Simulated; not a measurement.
# NbSiB3: one candidate of a structure search, part 2 of 2

Aim: relax a trial structure of NbSiB3 and see where it ends.

DFT PBE, scalar-relativistic, plane waves, PAW.

## (5) Final relaxation

The end of the coarse run is made exact in the group found at a tolerance of 0.06 Å and reduced to its primitive cell.

The input, input.yaml:

```yaml
crystal:
  lattice:
    - [3.936123134, 0.0, 0.0]
    - [-1.968061567, 3.4087826265, 0.0]
    - [0.0, 0.0, 4.7333533071]
  atoms:
    - { symbol: Nb, position: [0.0, 0.0, 0.5] }
    - { symbol: Si, position: [0.0, 0.0, 0.0] }
    - { symbol: B, position: [0.5, 0.0, 0.0] }
    - { symbol: B, position: [0.0, 0.5, 0.0] }
    - { symbol: B, position: [0.5, 0.5, 0.0] }
basis:
  ecutwfc: 420
kpoints:
  mp_grid: { grid: [12, 12, 8] }
hamiltonian:
  xc: pbe
scf:
  occupations: { method: gaussian, width: 0.1 }
output:
  forces: true
  stress: true
  eigenvalues: true
  write_density: true
  write_potential: true
  elf: true
  volumetric_format: npy
relax:
  adjacent_minimum: "off"
  f_tol: 0.01
  max_steps: 80
  cell: { stress_tol: 0.05 }
```

Run with:

```
> dft run input.yaml --threads 1 --pin off --max-ram 2048MiB --backend cpu --events-out ev --progress --plain --runs-dir out
```

Output:

```text
Warning: RAYON_NUM_THREADS=1 ignored (pool sized by the plan → 1); use --threads N
Engine: dft, aarch64-unknown-linux-gnu
Pseudopotentials: kind: paw
Pseudopotential: Nb, paw, valence charge 13, recommended cutoff 420 eV (normal), Nb.paw
Pseudopotential: Si, paw, valence charge 4, recommended cutoff 420 eV (normal), Si.paw
Pseudopotential: B, paw, valence charge 3, recommended cutoff 420 eV (normal), B.paw
Functional definition: PBE
  parameter kappa = 0.804
  parameter beta = 0.06672455060314922
  exchange = pbe_x(kappa = kappa, mu = beta*pi^2/3)
  correlation = pbe_c(beta = beta)
Crystal: 5 atoms, lattice volume = 63.509 Å³
Basis set: ecut = 420 eV, 1263 PW (Γ), exchange–correlation on 54×54×64 points (8 copies of the dense FFT grid, shifted against one another)
Bands: 18, of which v1, the nominal top of the filled ones, is band 13 counted from 1 (12 counted from 0)
Symmetry: 24 space group operations
Space group: P6/mmm (ITA 191), of the structure as read, at distance tolerance 4.0e-5 Å
k-points: 95 of 1152
Non-local potential: Nb, projectors of the file, l = 0: 3, l = 1: 2, l = 2: 2, l = 3: 1
Non-local potential: Si, projectors of the file, l = 0: 2, l = 1: 2, l = 2: 2
Non-local potential: B, projectors of the file, l = 0: 2, l = 1: 2, l = 2: 1
PAW form: soft (Blöchl's): semilocal exchange-correlation on the pseudo side does not see the compensation charge
PAW one-centre angular grid: Nb, 590 points (default); XC on 64 Gauss nodes
PAW one-centre angular grid: Si, 110 points (default); XC on 64 Gauss nodes
PAW one-centre angular grid: B, 110 points (default); XC on 64 Gauss nodes
Initial density: superposition of atomic densities (neutral atoms: chi_scale 0, normalization atom), corrected by the library's trained network
Initial wavefunctions: pseudopotential atomic-orbital guess
Functional: x = pbe(κ = 0.804, μ = 0.2195149727645171), c = pbe(β = 0.06672455060314922)
SCF iter   1: F=—  HF=-5648.838247 eV  |F-HF|=—  |Δ(HF+E_count)|=         —  Δρ=1.14e-2  dr2=1.43e-1  ethr=1.77e-3  ⟨swp⟩=5.2  Hψ=9235  notcnv=0
preconditioner: auto → Kerker (q_TF=auto, 2.351 Å⁻¹)  [metal: Δε(μ)=0.016 eV  Ē_g=7.234 eV  σ=0.100 eV  W_gap=0.09  n_scr=20 (ndim 8)  ℏωp=19.8 eV  f_vac=0.000  D(μ)=3.67/eV (n_scr^D=28)]
SCF iter   2: F=—  HF=-5648.820081 eV  |F-HF|=—  |Δ(HF+E_count)|=   1.82e-2  Δρ=5.45e-3  dr2=2.95e-2  ethr=5.52e-4  ⟨swp⟩=1.0  Hψ=2471  notcnv=0
SCF iter   3: F=—  HF=-5648.815630 eV  |F-HF|=—  |Δ(HF+E_count)|=   4.45e-3  Δρ=8.38e-4  dr2=6.44e-4  ethr=1.13e-4  ⟨swp⟩=1.4  Hψ=1853  notcnv=0
SCF iter   4: F=—  HF=-5648.815596 eV  |F-HF|=—  |Δ(HF+E_count)|=   3.35e-5  Δρ=2.28e-4  dr2=7.82e-5  ethr=2.48e-6  ⟨swp⟩=2.3  Hψ=2366  notcnv=0
SCF iter   5: F=—  HF=-5648.815666 eV  |F-HF|=—  |Δ(HF+E_count)|=   6.97e-5  Δρ=6.17e-5  dr2=3.42e-6  ethr=3.01e-7  ⟨swp⟩=1.9  Hψ=2263  notcnv=0
SCF iter   6: F=—  HF=-5648.815667 eV  |F-HF|=—  |Δ(HF+E_count)|=   4.56e-7  Δρ=1.61e-5  dr2=2.74e-7  ethr=1.32e-8  ⟨swp⟩=2.2  Hψ=2160  notcnv=0
SCF iter   7: F=-5648.815667 eV  HF=-5648.815667 eV  |F-HF|=1.04e-9  |Δ(HF+E_count)|=  1.35e-10  Δρ=2.43e-6  dr2=5.35e-9  ethr=3.85e-10  ⟨swp⟩=9.7  Hψ=10834  notcnv=0
SCF 1 converged in 7 iterations: F = -5648.815667 eV  dr2 = 5.35e-9
relax step   1: F+E_penalty+E_count = -5648.81566656 eV  Δ(F+E_penalty+E_count) = +0.000e0 eV  max|allowed force component| = 4.150e-31 eV/Å  Δτ_max = 0.0000 Å  P = -0.277 GPa  Ω = 63.509 Å³  (7 SCF iters, dr2 threshold 1.00e-7 eV, accepted)
Crystal: 5 atoms, lattice volume = 63.354 Å³
Basis set: ecut = 420 eV, 1239 PW (Γ), exchange–correlation on 54×54×64 points (8 copies of the dense FFT grid, shifted against one another)
Initial density: handed on by an earlier stage of this run
Initial wavefunctions: those handed on with the density
iter 1 solved again at ethr=4.06e-6 eV; its pass at ethr=3.10e-3 eV (dr2=1.06e-3 eV) is discarded
SCF iter   1: F=—  HF=-5648.816400 eV  |F-HF|=—  |Δ(HF+E_count)|=         —  Δρ=7.07e-4  dr2=1.11e-3  ethr=4.06e-6  ⟨swp⟩=2.1  Hψ=9812  notcnv=0
preconditioner: auto → Kerker (q_TF=auto, 2.352 Å⁻¹)  [metal: Δε(μ)=0.000 eV  Ē_g=7.190 eV  σ=0.100 eV  W_gap=0.00  n_scr=20 (ndim 8)  ℏωp=19.8 eV  f_vac=0.000  D(μ)=3.71/eV (n_scr^D=40)]
SCF iter   2: F=—  HF=-5648.816272 eV  |F-HF|=—  |Δ(HF+E_count)|=   1.27e-4  Δρ=2.98e-4  dr2=2.16e-4  ethr=4.06e-6  ⟨swp⟩=1.0  Hψ=1710  notcnv=0
SCF iter   3: F=—  HF=-5648.816307 eV  |F-HF|=—  |Δ(HF+E_count)|=   3.49e-5  Δρ=7.48e-5  dr2=8.02e-6  ethr=8.29e-7  ⟨swp⟩=1.0  Hψ=1711  notcnv=0
iter 4 did not close the SCF: its close was put off for the readings that it lacked (scf_convergence_deferred on its scf_iter line)
SCF iter   4: F=-5648.816305 eV  HF=-5648.816305 eV  |F-HF|=1.31e-7  |Δ(HF+E_count)|=   2.01e-6  Δρ=2.11e-5  dr2=3.97e-7  ethr=3.08e-8  ⟨swp⟩=2.0  Hψ=2188  notcnv=0
iter 5 did not close the SCF: its close was put off for the readings that it lacked (scf_convergence_deferred on its scf_iter line)
SCF iter   5: F=-5648.816305 eV  HF=-5648.816305 eV  |F-HF|=2.56e-9  |Δ(HF+E_count)|=   1.05e-8  Δρ=3.07e-6  dr2=4.84e-9  ethr=1.53e-9  ⟨swp⟩=2.0  Hψ=2062  notcnv=0
SCF iter   6: F=-5648.816305 eV  HF=-5648.816305 eV  |F-HF|=2.66e-10  |Δ(HF+E_count)|=   2.27e-9  Δρ=5.61e-7  dr2=4.19e-10  ethr=1.86e-11  ⟨swp⟩=5.4  Hψ=9549  notcnv=0
SCF 2 converged in 6 iterations: F = -5648.816305 eV  dr2 = 4.19e-10
relax step   2: F+E_penalty+E_count = -5648.81630538 eV  Δ(F+E_penalty+E_count) = -6.388e-4 eV  max|allowed force component| = 1.399e-29 eV/Å  Δτ_max = 0.0000 Å  P = -0.039 GPa  Ω = 63.354 Å³  energy of the carried Pulay correction = +1.208e-4 eV  (6 SCF iters, dr2 threshold 5.00e-7 eV, accepted)
Crystal: 5 atoms, lattice volume = 63.311 Å³
iter 1 solved again at ethr=3.28e-7 eV; its pass at ethr=3.10e-3 eV (dr2=8.53e-5 eV) is discarded
SCF iter   1: F=—  HF=-5648.816316 eV  |F-HF|=—  |Δ(HF+E_count)|=         —  Δρ=2.10e-4  dr2=9.20e-5  ethr=3.28e-7  ⟨swp⟩=2.1  Hψ=9842  notcnv=0
preconditioner: auto → Kerker (q_TF=auto, 2.352 Å⁻¹)  [metal: Δε(μ)=0.010 eV  Ē_g=7.193 eV  σ=0.100 eV  W_gap=0.05  n_scr=20 (ndim 8)  ℏωp=19.8 eV  f_vac=0.000  D(μ)=3.70/eV (n_scr^D=40)]
SCF iter   2: F=—  HF=-5648.816376 eV  |F-HF|=—  |Δ(HF+E_count)|=   5.94e-5  Δρ=9.16e-5  dr2=1.84e-5  ethr=3.28e-7  ⟨swp⟩=1.0  Hψ=1710  notcnv=0
SCF iter   3: F=—  HF=-5648.816372 eV  |F-HF|=—  |Δ(HF+E_count)|=   3.37e-6  Δρ=2.36e-5  dr2=7.71e-7  ethr=7.07e-8  ⟨swp⟩=1.0  Hψ=1712  notcnv=0
iter 4 did not close the SCF: its close was put off for the readings that it lacked (scf_convergence_deferred on its scf_iter line)
SCF iter   4: F=-5648.816372 eV  HF=-5648.816372 eV  |F-HF|=9.22e-9  |Δ(HF+E_count)|=   1.87e-7  Δρ=6.42e-6  dr2=3.51e-8  ethr=2.96e-9  ⟨swp⟩=2.1  Hψ=2250  notcnv=0
iter 5 did not close the SCF: its close was put off for the readings that it lacked (scf_convergence_deferred on its scf_iter line)
SCF iter   5: F=-5648.816372 eV  HF=-5648.816372 eV  |F-HF|=2.31e-10  |Δ(HF+E_count)|=   1.59e-9  Δρ=9.14e-7  dr2=4.59e-10  ethr=1.35e-10  ⟨swp⟩=2.1  Hψ=2070  notcnv=0
SCF iter   6: F=-5648.816372 eV  HF=-5648.816372 eV  |F-HF|=2.46e-11  |Δ(HF+E_count)|=  2.14e-10  Δρ=1.76e-7  dr2=3.72e-11  ethr=1.76e-12  ⟨swp⟩=4.7  Hψ=8662  notcnv=0
SCF 3 converged in 6 iterations: F = -5648.816372 eV  dr2 = 3.72e-11
relax step   3: F+E_penalty+E_count = -5648.81637223 eV  Δ(F+E_penalty+E_count) = -6.685e-5 eV  max|allowed force component| = 1.551e-30 eV/Å  Δτ_max = 0.0000 Å  P = +0.022 GPa  Ω = 63.311 Å³  energy of the carried Pulay correction = +1.545e-4 eV  (6 SCF iters, dr2 threshold 1.03e-7 eV, accepted)
Initial wavefunctions: pseudopotential atomic-orbital guess (no wavefunctions were taken with the density)
iter 1 solved again at ethr=6.27e-7 eV; its pass at ethr=3.10e-3 eV (dr2=1.63e-4 eV) is discarded
SCF iter   1: F=—  HF=-5648.816130 eV  |F-HF|=—  |Δ(HF+E_count)|=         —  Δρ=8.31e-6  dr2=1.03e-8  ethr=6.27e-7  ⟨swp⟩=2.5  Hψ=13166  notcnv=0
eigensolver tolerance schedule: the retry pair's looser diagonalisation over-reported the residual by 15775.29 of it (diagonalisation noise at an unbounded share of the residual, at the tolerance the schedule requests for it); recorded, not acted on — ethr = c·dr2/N_el stays at c = 1.0e-1
preconditioner: auto → Kerker (q_TF=auto, 2.352 Å⁻¹)  [metal: Δε(μ)=0.012 eV  Ē_g=7.191 eV  σ=0.100 eV  W_gap=0.07  n_scr=20 (ndim 8)  ℏωp=19.8 eV  f_vac=0.000  D(μ)=3.70/eV (n_scr^D=40)]
SCF iter   2: F=—  HF=-5648.816201 eV  |F-HF|=—  |Δ(HF+E_count)|=   7.11e-5  Δρ=4.42e-6  dr2=2.09e-9  ethr=3.98e-11  ⟨swp⟩=3.5  Hψ=3930  notcnv=0
SCF iter   3: F=—  HF=-5648.816201 eV  |F-HF|=—  |Δ(HF+E_count)|=   9.90e-9  Δρ=2.36e-6  dr2=6.02e-10  ethr=8.04e-12  ⟨swp⟩=2.7  Hψ=2548  notcnv=0
iter 4 did not close the SCF: its close was put off for the readings that it lacked (scf_convergence_deferred on its scf_iter line)
SCF iter   4: F=-5648.816201 eV  HF=-5648.816201 eV  |F-HF|=3.64e-12  |Δ(HF+E_count)|=   3.82e-9  Δρ=1.44e-7  dr2=1.13e-11  ethr=2.32e-12  ⟨swp⟩=2.0  Hψ=2581  notcnv=0
iter 5 did not close the SCF: its close was put off for the readings that it lacked (scf_convergence_deferred on its scf_iter line)
SCF iter   5: F=-5648.816201 eV  HF=-5648.816201 eV  |F-HF|=1.82e-12  |Δ(HF+E_count)|=  2.73e-12  Δρ=3.85e-8  dr2=5.73e-13  ethr=1.00e-12  ⟨swp⟩=1.0  Hψ=1710  notcnv=0
iter 6 did not close the SCF: its close was put off for the readings that it lacked (scf_convergence_deferred on its scf_iter line)
SCF iter   6: F=-5648.816201 eV  HF=-5648.816201 eV  |F-HF|=1.82e-12  |Δ(HF+E_count)|=  2.73e-12  Δρ=1.79e-8  dr2=1.35e-13  ethr=1.00e-12  ⟨swp⟩=1.0  Hψ=1710  notcnv=0
iter 7 did not close the SCF: its close was put off for the readings that it lacked (scf_convergence_deferred on its scf_iter line)
SCF iter   7: F=-5648.816201 eV  HF=-5648.816201 eV  |F-HF|=0.00e0  |Δ(HF+E_count)|=  1.82e-12  Δρ=7.29e-9  dr2=2.17e-14  ethr=1.00e-12  ⟨swp⟩=1.0  Hψ=1710  notcnv=0
SCF iter   8: F=-5648.816201 eV  HF=-5648.816201 eV  |F-HF|=9.09e-13  |Δ(HF+E_count)|=  9.09e-13  Δρ=1.29e-9  dr2=6.56e-16  ethr=1.00e-12  ⟨swp⟩=2.9  Hψ=5299  notcnv=0
SCF 4 converged in 8 iterations: F = -5648.816201 eV  dr2 = 6.56e-16
relax step   4: F+E_penalty+E_count = -5648.81620070 eV  Δ(F+E_penalty+E_count) = +1.715e-4 eV  max|allowed force component| = 1.880e-30 eV/Å  Δτ_max = 0.0000 Å  P = +0.019 GPa  Ω = 63.311 Å³  stress off target by 2.95e-2 GPa  SCF on the basis re-selected at this cell (its energy is not comparable with the rows above)  (8 SCF iters)
basis re-selected at this cell: Δ(F+E_penalty+E_count) = +1.715e-4 eV, ΔP = -0.003 GPa vs the last step (what re-selecting the basis moved, of the pressure what is left beyond the Pulay correction that the steps carried, after the strain that the cell walked since its last selection, with what the two solves' SCF thresholds leave and, on support functions, any second-order correction that the steps lacked; it is no measure of the basis error at this ecutwfc). This SCF's stress stands 2.95e-2 GPa from its target on what of the cell is left free (relax.cell.stress_tol is 5.00e-2 GPa) and its largest allowed force component is 1.88e-30 eV/Å (relax.f_tol is 1.00e-2 eV/Å): within both
SCF converged after 8 iterations
Free energy (F): -5648.816201 eV
Harris-Foulkes:  -5648.816201 eV  (|F-HF|=9.09e-13)
Internal energy: -5648.797710 eV  (E = F + TS)
E sigma→0 (E₀):  -5648.806955 eV
Entropy (-TS):   -0.018491 eV (-3.698 meV/atom)
Fermi energy:    10.649759 eV
--- Per-component energies (eV) ---
  E_band       = -119.863965
  E_kinetic    = 579.771440
  E_local      = -1134.506124  (includes V_loc(G=0)·N_el)
  E_nonlocal   = 183.859361
  E_hartree    = 370.624536
  E_xc         = -325.232164
  E_vxc        = -371.742203  (∫ρ·V_xc dr)
  E_paw        = -3822.654992  (= ΣΔE_a)
  E_vpaw       = -118.495518  (= ΣTr[D̂ρ^β])
  E_aug_tail   = 0.000006  (compensation charges beyond the density's cutoff)
  E_ewald      = -1500.659774
  E_smearing   = -0.018491  (= −TS)
  E_closure    = 0.000000  (closes the sum)
  Σ components = -5648.816201   (vs F -5648.816201, Δ=0.00e0)
--- Forces (eV/Å), atoms counted from 1 ---
  atom   1  Nb     0.00000000     0.00000000     0.00000000
  atom   2  Si    -0.00000000    -0.00000000     0.00000000
  atom   3  B      0.00000000     0.00000000     0.00000000
  atom   4  B      0.00000000     0.00000000     0.00000000
  atom   5  B      0.00000000     0.00000000     0.00000000
  max |Σ_I F_I| component: 6.38e-30 eV/Å
--- Stress (GPa, compression-positive) ---
        0.029469      -0.000000      -0.000000
        0.000000       0.029469      -0.000000
       -0.000000      -0.000000      -0.002424
  P = ⅓ Tr σ = 0.0188 GPa (0.188 kbar)
--- Band table (eV; the first three rows and the last of 95) ---
  k-point 0: bands = ["-44.6631", "-20.8289", "-20.7266", "-20.7266", "-4.1848", "3.9005", "3.9005", "4.5630", "5.0879", "7.2115", "8.2270", "8.2270", "9.4359", "10.3545", "10.3545", "11.7241", "11.7241", "14.3638"]
  k-point 1: bands = ["-44.6630", "-20.8320", "-20.7265", "-20.7265", "-4.1337", "3.8556", "3.8556", "4.5669", "4.7412", "7.3198", "8.2866", "8.2866", "9.9025", "10.5570", "10.5570", "11.4757", "11.4757", "14.1333"]
  k-point 2: bands = ["-44.6627", "-20.8395", "-20.7263", "-20.7263", "-4.0051", "3.7524", "3.7524", "4.0680", "4.5758", "7.6199", "8.4543", "8.4543", "10.7137", "10.9532", "10.9532", "11.0958", "11.0958", "13.2537"]
  k-point 94: bands = ["-44.6591", "-20.8405", "-20.7599", "-20.7599", "-0.9505", "-0.4055", "-0.4055", "6.0763", "7.5746", "7.5746", "7.6578", "7.6578", "11.7320", "11.7320", "11.8501", "11.8537", "11.8537", "14.5239"]
--- Relaxed structure (3 steps of the walk, 3 accepted, 1 SCFs on fresh bases) ---
  F+E_penalty+E_count = -5648.81620070 eV   max|allowed force component| = 1.880e-30 eV/Å   (the final SCF, on the basis selected at the relaxed cell)
  cell:  # Å, volume = 63.3112 Å³
    - [3.936422260811909, 0.0, 0.0]
    - [-1.9682111304059544, 3.4090416778856865, 0.0]
    - [0.0, 0.0, 4.71787537470808]
  atoms:
    - { symbol: Nb, position: [9.260647490132045e-39, -1.3333923928930523e-38, 0.5] }
    - { symbol: Si, position: [-4.459375129737457e-38, 1.3379902976961315e-37, 0.0] }
    - { symbol: B, position: [0.5000000000000001, -7.770459117204339e-38, 0.0] }
    - { symbol: B, position: [-8.326672684688674e-17, 0.49999999999999994, 0.0] }
    - { symbol: B, position: [0.5, 0.49999999999999994, 0.0] }
```

It took 27 s on 1 thread of Arm Neoverse V1, shared host; peak memory 0.4 GiB.

Step by step:

```
step  E - E(step 1) (eV/cell)  largest force component (eV/Å)  pressure (GPa)  volume (Å³)
   1                   0.0000                          0.0000           -0.28        63.51
   2                  -0.0006                          0.0000           -0.04        63.35
   3                  -0.0007                          0.0000            0.02        63.31
   4                  -0.0005                          0.0000            0.02        63.31
```

Step 1 is the start. Step 4 repeats the geometry before it on a plane-wave basis chosen anew for that cell, so its energy need not be comparable with the rows above.

|  | before | after | change |
| --- | --- | --- | --- |
| a (Å) | 3.936 | 3.936 | 0.0 % |
| b (Å) | 3.936 | 3.936 | 0.0 % |
| c (Å) | 4.733 | 4.718 | -0.3 % |
| volume (Å³/atom) | 12.70 | 12.66 | -0.3 % |
| shortest distance (Å) | 1.968 | 1.968 | 0.0 % |
| space group (0.01 Å) | P6/mmm | P6/mmm | same |

Forces and stress were held to the start's 24 operations: a distortion of lower symmetry was not tested.

Density in a lattice plane of the grid's cell (edges 3.94 and 4.72 Å, at 0.000 of the third edge), which holds Nb and Si and B.

Values in e/Å³, 12 rows by 10 columns:
```
0.22 0.34 0.51 0.57 0.65 0.53 0.65 0.57 0.51 0.34
0.51 0.47 0.37 0.33 0.34 0.35 0.34 0.33 0.37 0.47
0.61 0.47 0.28 0.19 0.16 0.16 0.16 0.19 0.28 0.47
1.98 1.21 0.38 0.15 0.10 0.09 0.10 0.15 0.38 1.21
5.09 3.87 1.04 0.20 0.09 0.08 0.09 0.20 1.04 3.87
4.21 5.07 1.70 0.25 0.10 0.08 0.10 0.25 1.70 5.07
5.09 3.87 1.04 0.20 0.09 0.08 0.09 0.20 1.04 3.87
1.98 1.21 0.38 0.15 0.10 0.09 0.10 0.15 0.38 1.21
0.61 0.47 0.28 0.19 0.16 0.16 0.16 0.19 0.28 0.47
0.51 0.47 0.37 0.33 0.34 0.35 0.34 0.33 0.37 0.47
0.22 0.34 0.51 0.57 0.65 0.53 0.65 0.57 0.51 0.34
0.07 0.22 0.56 0.72 0.75 0.23 0.75 0.72 0.56 0.22
```
Columns run along the first of these edges and rows up along the second, over one cell in 10 and 12 even steps from the bottom left corner. Atoms in the plane (fractional): Nb at (0.00, 0.50), Si at (1.00, 0.00), B at (0.50, 0.00).

ELF in the same plane.

Ten even steps from '0' (0.01) to '9' (0.79):
```
21147898500058987411
33357888632368887533
66666778766678776666
87765566776776655677
65543345555555433455
66432223344433222346
98752112233322112578
89985211233321125899
46997421234321247996
03898521234321258983
46997421234321247996
89985211233321125899
98752112233322112578
66432223344433222346
65543345555555433455
87765566776776655677
66666778766678776666
33357888632368887533
21147898500058987411
52137998400048997312
```
Columns run along the first of these edges and rows up along the second, over one cell in 20 and 20 even steps from the bottom left corner. Atoms in the plane (fractional): Nb at (0.00, 0.50), Si at (1.00, 0.00), B at (0.50, 0.00).

Both are smooth fields of the valence electrons: close to the nuclei they are not physical.

Maxima of ELF outside the ion cores: 0.76 on the B–Si line, 0.8 Å from B; 0.75 beside B, off the lines to its neighbours, 0.9 Å from B; 0.65 on the Si–Nb line, 0.8 Å from Si.

## (6) Changing settings: basis.precision f64, eigensolver.kind davidson

The input, input.yaml:

```yaml
crystal:
  lattice:
    - [3.9364222608, 0.0, 0.0]
    - [-1.9682111304, 3.4090416779, 0.0]
    - [0.0, 0.0, 4.7178753747]
  atoms:
    - { symbol: Nb, position: [0.0, 0.0, 0.5] }
    - { symbol: Si, position: [0.0, 0.0, 0.0] }
    - { symbol: B, position: [0.5, 0.0, 0.0] }
    - { symbol: B, position: [0.0, 0.5, 0.0] }
    - { symbol: B, position: [0.5, 0.5, 0.0] }
basis:
  ecutwfc: 420
  precision: f64
kpoints:
  mp_grid: { grid: [12, 12, 8] }
hamiltonian:
  xc: pbe
scf:
  occupations: { method: gaussian, width: 0.1 }
  eigensolver: { kind: davidson }
output:
  forces: true
  eigenvalues: true
  stress: true
```

Run with:

```
> dft run input.yaml --threads 1 --pin off --max-ram 2048MiB --backend cpu --events-out ev --progress --plain --runs-dir out
```

Output (excerpt; [...] marks lines left out):

```text
Warning: RAYON_NUM_THREADS=1 ignored (pool sized by the plan → 1); use --threads N
[...]
[... 5 set-up lines as earlier in the session ...]
[...]
Crystal: 5 atoms, lattice volume = 63.311 Å³
[...]
  atom   5  B      0.00000000     0.00000000     0.00000000
[...]
--- Stress (GPa, compression-positive) ---
        0.029479      -0.000000      -0.000000
        0.000000       0.029479      -0.000000
       -0.000000      -0.000000      -0.002376
  P = ⅓ Tr σ = 0.0189 GPa (0.189 kbar)
--- Band table (eV; the first three rows and the last of 95) ---
  k-point 0: bands = ["-44.6632", "-20.8290", "-20.7266", "-20.7266", "-4.1848", "3.9005", "3.9005", "4.5630", "5.0879", "7.2115", "8.2270", "8.2270", "9.4359", "10.3545", "10.3545", "11.7241", "11.7241", "14.3638"]
[...]
```

Run time: 7.7 s. Hardware: 1 thread of Arm Neoverse V1, shared host; peak memory 0.35 GiB.

```
    run     ending  energy change  pressure (GPa)  gap (eV)  force (eV/Å)  cycles   time
 step 5  converged              0             0.0      0.00          0.00       -   27 s
variant  converged   0.0 meV/atom             0.0      0.00          0.00       7  7.7 s
```

With the changed arithmetic precision and solver the energy agrees within 0.5 meV/atom.

## (7) Results

The summary covers parts 1 to 2. Changes of volume or cell count from the first structure of part 1.

| quantity | value |
| --- | --- |
| symmetry at the end (tolerance 0.05 Å) | space group P6/mmm (No. 191) |
| conventional cell | a = 3.936 Å, b = 3.936 Å, c = 4.718 Å, α = 90.00°, β = 90.00°, γ = 120.00° |
| volume | 12.66 Å³/atom |
| energy over the elements | +1.41 eV/atom |
| gap on the mesh | none (metal) |

What this shows: The space group P6/mmm (No. 191) is kept, and the volume per atom shrinks by 2.0 % from the first guess. With a positive formation energy it can't be a ground state. No finished test with a distortion of lower symmetry is shown, so the end may be a saddle point. Other magnetic orders were not searched.
